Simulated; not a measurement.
# GaIr4Ru: from a guess to a relaxed structure, part 4 of 4

Aim: relax a trial structure of GaIr4Ru and see where it ends.

DFT PBE, scalar-relativistic, plane waves, PAW. The steps go on from the part before.

## (6) Changing settings: occupations.width 0.001

The input, input.yaml:

```yaml
crystal:
  lattice:
    - [0.0, 3.6424207849, 3.6424207849]
    - [3.6424207849, 0.0, 3.6424207849]
    - [3.6424207849, 3.6424207849, 0.0]
  atoms:
    - { symbol: Ga, position: [0.0, 0.0, 0.0] }
    - { symbol: Ru, position: [0.75, 0.75, 0.75], spin: 1.66 }
    - { symbol: Ir, position: [0.3749991494, 0.8750025519, 0.3749991494], spin: 0.18 }
    - { symbol: Ir, position: [0.3749991494, 0.3749991494, 0.3749991494], spin: 0.18 }
    - { symbol: Ir, position: [0.8750025519, 0.3749991494, 0.3749991494], spin: 0.18 }
    - { symbol: Ir, position: [0.3749991494, 0.3749991494, 0.8750025519], spin: 0.18 }
basis:
  ecutwfc: 420
kpoints:
  mp_grid: { grid: [10, 10, 10] }
hamiltonian:
  xc: pbe
scf:
  occupations: { method: gaussian, width: 0.001 }
output:
  forces: true
  eigenvalues: true
  stress: true
magnetization:
  spin_polarized: true
```

Launch:

```bash
> dft run input.yaml --threads 1 --pin off --max-ram 2560MiB --backend cpu --events-out ev --progress --plain --runs-dir out
```

The program printed:

```text
Warning: RAYON_NUM_THREADS=1 ignored (pool sized by the plan → 1); use --threads N
Engine: dft, x86_64-unknown-linux-gnu
Pseudopotentials: kind: paw
Pseudopotential: Ga, paw, valence charge 13, recommended cutoff 420 eV (normal), Ga.paw
Pseudopotential: Ru, paw, valence charge 16, recommended cutoff 420 eV (normal), Ru.paw
Pseudopotential: Ir, paw, valence charge 17, recommended cutoff 420 eV (normal), Ir.paw
Functional definition: PBE
  parameter kappa = 0.804
  parameter beta = 0.06672455060314922
  exchange = pbe_x(kappa = kappa, mu = beta*pi^2/3)
  correlation = pbe_c(beta = beta)
Crystal: 6 atoms, lattice volume = 96.650 Å³
Basis set: ecut = 420 eV, 1917 PW (Γ), exchange–correlation on 72×72×72 points (8 copies of the dense FFT grid, shifted against one another)
Bands: 60, of which v1, the nominal top of the filled ones, is band 49 counted from 1 (48 counted from 0)
Symmetry: 24 space group operations
Space group: F-43m (ITA 216), of the structure as read, at distance tolerance 4.6e-5 Å
Magnetic group: BNS 216.74 (UNI 1576), of the structure as read, at distance tolerance 4.6e-5 Å
k-points: 47 of 1000 (time reversal used)
Non-local potential: Ga, projectors of the file, l = 0: 2, l = 1: 2, l = 2: 3, l = 3: 1
Non-local potential: Ru, projectors of the file, l = 0: 3, l = 1: 2, l = 2: 2, l = 3: 1
Non-local potential: Ir, projectors of the file, l = 0: 3, l = 1: 2, l = 2: 2, l = 3: 1
PAW form: soft (Blöchl's): semilocal exchange-correlation on the pseudo side does not see the compensation charge
PAW one-centre angular grid: Ga, 590 points (default); XC on 64 Gauss nodes
PAW one-centre angular grid: Ru, 590 points (default); XC on 64 Gauss nodes
PAW one-centre angular grid: Ir, 590 points (default); XC on 64 Gauss nodes
Initial density: superposition of atomic densities (chi_scale 0.1, normalization cell)
Starting moments: Σ|m| = 2.38 μB on 5 of 6 sites
Initial wavefunctions: pseudopotential atomic-orbital guess
Functional: x = pbe(κ = 0.804, μ = 0.2195149727645171), c = pbe(β = 0.06672455060314922)
SCF iter   1: F=—  HF=-57398.995915 eV  |F-HF|=—  |Δ(HF+E_count)|=         —  Δρ=2.96e-2 (↑2.84e-2 ↓2.96e-2)  dr2=4.45e0  dr2_m=1.75e-2  M=2.164 μB ∫|m|=2.219 μB  β_m=0.30  ethr=3.10e-3  ⟨swp⟩=5.2  Hψ=16779  notcnv=0  defer=23
Mixer restart at iter 1: flushing history
preconditioner: auto → Resta (q_TF=auto, 2.730 Å⁻¹)  ε∞=11.9  [insulator: Δε(μ)=0.001 eV  Ē_g=8.657 eV  σ=0.001 eV  W_gap=0.60  n_scr=26 (ndim 8)  ℏωp=28.5 eV  f_vac=0.000  D(μ)=6.63/eV (n_scr^D=64)  ε∞_Penn≈11.9]
spin=Collinear: Resta preconditioning applied to the charge; magnetization (m = ρ↑ − ρ↓) channel mixes plain (no charge-response kernel on spin).
SCF iter   2: F=—  HF=-57399.038524 eV  |F-HF|=—  |Δ(HF+E_count)|=   4.26e-2  Δρ=2.11e-2 (↑1.82e-2 ↓2.11e-2)  dr2=2.13e0  dr2_m=1.42e-2  M=2.168 μB ∫|m|=2.246 μB  β_m=0.57  ethr=3.10e-3  ⟨swp⟩=2.0  Hψ=7196  notcnv=0  defer=386
SCF iter   3: F=—  HF=-57399.426493 eV  |F-HF|=—  |Δ(HF+E_count)|=   3.88e-1  Δρ=1.03e-2 (↑1.03e-2 ↓6.69e-3)  dr2=2.23e-1  dr2_m=3.91e-2  M=2.636 μB ∫|m|=2.728 μB  β_m=0.79  ethr=2.20e-3  ⟨swp⟩=2.0  Hψ=7781  notcnv=0  defer=388
SCF iter   4: F=—  HF=-57399.425016 eV  |F-HF|=—  |Δ(HF+E_count)|=   1.48e-3  Δρ=3.48e-3 (↑3.11e-3 ↓3.48e-3)  dr2=1.18e-2  dr2_m=4.33e-3  M=2.982 μB ∫|m|=3.076 μB  β_m=0.70  ethr=2.30e-4  ⟨swp⟩=2.3  Hψ=10762  notcnv=0  defer=397
SCF iter   5: F=—  HF=-57399.403098 eV  |F-HF|=—  |Δ(HF+E_count)|=   2.19e-2  Δρ=1.24e-3 (↑1.16e-3 ↓1.24e-3)  dr2=5.47e-3  dr2_m=1.33e-4  M=2.982 μB ∫|m|=3.085 μB  β_m=0.70  ethr=1.22e-5  ⟨swp⟩=2.1  Hψ=9734  notcnv=0  defer=398
SCF iter   6: F=—  HF=-57399.405423 eV  |F-HF|=—  |Δ(HF+E_count)|=   2.32e-3  Δρ=5.57e-4 (↑5.19e-4 ↓5.57e-4)  dr2=8.41e-4  dr2_m=1.37e-4  M=2.982 μB ∫|m|=3.087 μB  β_m=0.85  ethr=5.64e-6  ⟨swp⟩=2.0  Hψ=9002  notcnv=0  defer=398
SCF iter   7: F=—  HF=-57399.405335 eV  |F-HF|=—  |Δ(HF+E_count)|=   8.72e-5  Δρ=2.26e-4 (↑1.10e-4 ↓2.26e-4)  dr2=1.35e-4  dr2_m=6.93e-6  M=2.982 μB ∫|m|=3.090 μB  β_m=0.93  ethr=8.67e-7  ⟨swp⟩=2.2  Hψ=9009  notcnv=0  defer=398
SCF iter   8: F=—  HF=-57399.405415 eV  |F-HF|=—  |Δ(HF+E_count)|=   7.95e-5  Δρ=4.50e-5 (↑2.41e-5 ↓4.50e-5)  dr2=2.65e-6  dr2_m=5.40e-7  M=2.982 μB ∫|m|=3.091 μB  β_m=0.95  ethr=1.39e-7  ⟨swp⟩=2.0  Hψ=9896  notcnv=0  defer=398
SCF iter   9: F=—  HF=-57399.405416 eV  |F-HF|=—  |Δ(HF+E_count)|=   1.33e-6  Δρ=2.58e-5 (↑6.82e-6 ↓2.58e-5)  dr2=1.69e-6  dr2_m=1.13e-7  M=2.982 μB ∫|m|=3.091 μB  β_m=0.98  ethr=2.73e-9  ⟨swp⟩=2.0  Hψ=9041  notcnv=0  defer=398
SCF iter  10: F=—  HF=-57399.405416 eV  |F-HF|=—  |Δ(HF+E_count)|=   1.63e-7  Δρ=9.69e-6 (↑4.54e-6 ↓9.69e-6)  dr2=3.68e-7  dr2_m=9.08e-9  M=2.982 μB ∫|m|=3.091 μB  β_m=0.92  ethr=1.74e-9  ⟨swp⟩=2.0  Hψ=8668  notcnv=0  defer=398
SCF iter  11: F=—  HF=-57399.405416 eV  |F-HF|=—  |Δ(HF+E_count)|=   3.33e-8  Δρ=2.89e-6 (↑1.64e-6 ↓2.89e-6)  dr2=3.47e-8  dr2_m=1.04e-9  M=2.982 μB ∫|m|=3.091 μB  β_m=0.96  ethr=3.80e-10  ⟨swp⟩=1.9  Hψ=6308  notcnv=0  defer=398
SCF iter  12: F=-57399.405416 eV  HF=-57399.405416 eV  |F-HF|=8.73e-10  |Δ(HF+E_count)|=   2.21e-9  Δρ=4.51e-7 (↑2.73e-7 ↓4.51e-7)  dr2=9.05e-10  dr2_m=1.92e-11  M=2.982 μB ∫|m|=3.091 μB  ethr=3.57e-11  ⟨swp⟩=7.4  Hψ=19658  notcnv=0
SCF 1 converged in 12 iterations: F = -57399.405416 eV  dr2 = 9.05e-10
SCF converged after 12 iterations
Magnetization: 2.9820 μB (49.9910 up, 47.0090 down)
Absolute magnetization: 3.0881 μB (∫|ρ↑−ρ↓|, with the PAW one-centre terms)
Spin contamination: 0.1322 ħ² per cell (⟨S²⟩ above its minimum at these occupations)
Per-site moments (μB) at R_I (Å): [(-0.013556362352920905, 1.2458052336175722), (1.8747723536803986, 1.2458067750193644), (0.2523986835991863, 1.0624197004215068), (0.25239868359918627, 1.0624197004215068), (0.2523986835991863, 1.0624197004215068), (0.2523986835991863, 1.0624197004215068)]
Free energy (F): -57399.405416 eV
Harris-Foulkes:  -57399.405416 eV  (|F-HF|=8.73e-10)
Internal energy: -57399.405410 eV  (E = F + TS)
E sigma→0 (E₀):  -57399.405413 eV
Entropy (-TS):   -0.000006 eV (-0.001 meV/atom)
Fermi energy:    19.827736 eV
--- Per-component energies (eV) ---
  E_band       = -711.207507
  E_kinetic    = 3119.179865
  E_local      = -8503.443558  (includes V_loc(G=0)·N_el)
  E_nonlocal   = 1069.097747
  E_hartree    = 3333.409714
  E_xc         = -1325.739687
  E_vxc        = -1489.892562  (∫ρ·V_xc dr)
  E_paw        = -42351.104544  (= ΣΔE_a)
  E_vpaw       = -1572.968269  (= ΣTr[D̂ρ^β])
  E_aug_tail   = -0.000037  (compensation charges beyond the density's cutoff)
  E_ewald      = -12740.804911
  E_smearing   = -0.000006  (= −TS)
  E_closure    = 0.000000  (closes the sum)
  Σ components = -57399.405416   (vs F -57399.405416, Δ=0.00e0)
--- Forces (eV/Å), atoms counted from 1 ---
  atom   1  Ga     0.00000000    -0.00000000     0.00000000
  atom   2  Ru    -0.00000000     0.00000000     0.00000000
  atom   3  Ir     0.00366682    -0.00366682     0.00366682
  atom   4  Ir    -0.00366682    -0.00366682    -0.00366682
  atom   5  Ir    -0.00366682     0.00366682     0.00366682
  atom   6  Ir     0.00366682     0.00366682    -0.00366682
  max |Σ_I F_I| component: 6.85e-17 eV/Å
--- Stress (GPa, compression-positive) ---
        0.172096      -0.000000       0.000000
       -0.000000       0.172096      -0.000000
        0.000000      -0.000000       0.172096
  P = ⅓ Tr σ = 0.1721 GPa (1.721 kbar)
--- Band table (eV; the first three rows and the last of 94) ---
  k-point 0 ↑: bands = ["-72.5188", "-72.4278", "-72.4278", "-72.4278", "-53.5435", "-30.3437", "-29.6763", "-29.6763", "-29.6763", "-29.4334", "-29.4334", "-29.0771", "-29.0771", "-29.0771", "-29.0478", "-29.0478", "-29.0478", "-23.5593", "-23.5593", "-23.5593", "4.5997", "4.5997", "4.5997", "4.6012", "4.6012", "9.5069", "11.5377", "13.3088", "13.3088", "13.3088", "14.4921", "14.4921", "14.4921", "14.8093", "14.8093", "17.1715", "17.1715", "17.2454", "17.2454", "17.2454", "18.8526", "19.1452", "19.1452", "19.1452", "19.2929", "19.2929", "19.2929", "19.6667", "19.6667", "21.5446", "21.5446", "21.5446", "21.9387", "22.4147", "22.4147", "22.4147", "25.5466", "25.5466", "25.5466", "25.7653"]
  k-point 1 ↑: bands = ["-72.5171", "-72.4294", "-72.4278", "-72.4278", "-53.5435", "-30.3266", "-29.6741", "-29.6688", "-29.6688", "-29.4296", "-29.4296", "-29.0988", "-29.0818", "-29.0818", "-29.0553", "-29.0553", "-29.0478", "-23.5594", "-23.5593", "-23.5593", "4.5991", "4.5991", "4.5994", "4.6016", "4.6016", "9.6186", "11.6128", "13.3228", "13.3746", "13.3746", "14.4093", "14.5529", "14.5529", "14.8633", "14.8633", "17.0960", "17.0960", "17.1614", "17.2423", "17.2423", "18.6891", "19.0086", "19.0086", "19.1332", "19.2262", "19.2262", "19.4370", "19.7510", "19.7510", "20.8290", "21.3224", "21.3224", "22.1392", "22.4146", "22.4650", "22.4650", "24.9421", "24.9421", "25.6362", "26.4801"]
  k-point 2 ↑: bands = ["-72.5125", "-72.4341", "-72.4278", "-72.4278", "-53.5435", "-30.2795", "-29.6667", "-29.6489", "-29.6489", "-29.4167", "-29.4167", "-29.1598", "-29.1077", "-29.1077", "-29.0641", "-29.0641", "-29.0478", "-23.5598", "-23.5592", "-23.5592", "4.5983", "4.5983", "4.5987", "4.6019", "4.6019", "9.9400", "11.8084", "13.3722", "13.5526", "13.5526", "14.2255", "14.7056", "14.7056", "15.0540", "15.0540", "16.8926", "16.8972", "16.8972", "17.2025", "17.2025", "18.1972", "18.7064", "18.7064", "19.1019", "19.1860", "19.1860", "19.4821", "19.7903", "19.7903", "20.1352", "20.7470", "20.7470", "22.1236", "22.4144", "22.4346", "22.4346", "24.7181", "24.7181", "25.7239", "27.1309"]
  k-point 46 ↓: bands = ["-72.3277", "-72.3276", "-72.2819", "-72.2819", "-52.1783", "-29.7458", "-29.7445", "-29.3192", "-29.3188", "-29.1780", "-29.1780", "-29.1088", "-29.1082", "-28.9777", "-28.9776", "-28.9195", "-28.9195", "-22.1161", "-22.1153", "-22.1152", "4.5907", "4.5942", "4.5953", "4.5953", "4.5965", "12.3807", "12.9510", "13.1173", "14.5649", "14.8665", "15.0207", "15.1916", "15.2308", "15.3743", "15.5214", "16.0297", "16.4600", "16.6139", "16.6551", "16.9672", "17.5770", "17.8182", "17.8258", "18.2137", "18.3183", "19.5173", "19.8721", "19.9506", "20.2435", "20.3733", "20.3878", "20.5699", "20.7570", "21.0378", "23.4344", "24.1705", "24.5490", "26.7075", "27.5811", "28.4798"]
```

Wall time 31 s (1 thread of Intel Xeon 6975P-C (Granite Rapids), shared host); peak memory 0.67 GiB.

```csv
run,ending,energy change,pressure (GPa),gap (eV),abs. moment (μB),force (eV/Å),cycles,time
step 5,converged,0,0.0,0.00,2.92,0.00,-,2.8 min
variant,converged,0.0 meV/atom (σ→0),0.2,0.00,3.09,0.01,12,31 s
```

Changing the smearing moves the energy by 0.0 meV/atom (σ→0 values), and the absolute moment goes from 2.92 to 3.09 μB.

## (7) Outcome

What follows sums up all 4 parts. Changes of volume or cell count from the first structure of part 1.

```
                              quantity                                                                      value
symmetry at the end (tolerance 0.05 Å)                                                space group F-43m (No. 216)
                     conventional cell  a = 7.285 Å, b = 7.285 Å, c = 7.285 Å, α = 90.00°, β = 90.00°, γ = 90.00°
                                volume                                                              16.11 Å³/atom
              energy over the elements                                                              +0.59 eV/atom
                       gap on the mesh                                                               none (metal)
                          total moment                                                               2.81 μB/cell
```

In words: The space group F-43m (No. 216) is kept, and the volume per atom grows by 12.9 % from the first guess. The formation energy is positive, so the separate elements lie lower. No finished test with a distortion of lower symmetry is shown, so the end may be a saddle point. Spin-orbit coupling is left out for Ir. Where forces pass 15 eV/Å atoms stand far too close, the PAW spheres overlap strongly and those numbers are rough. Other magnetic orders were not searched.
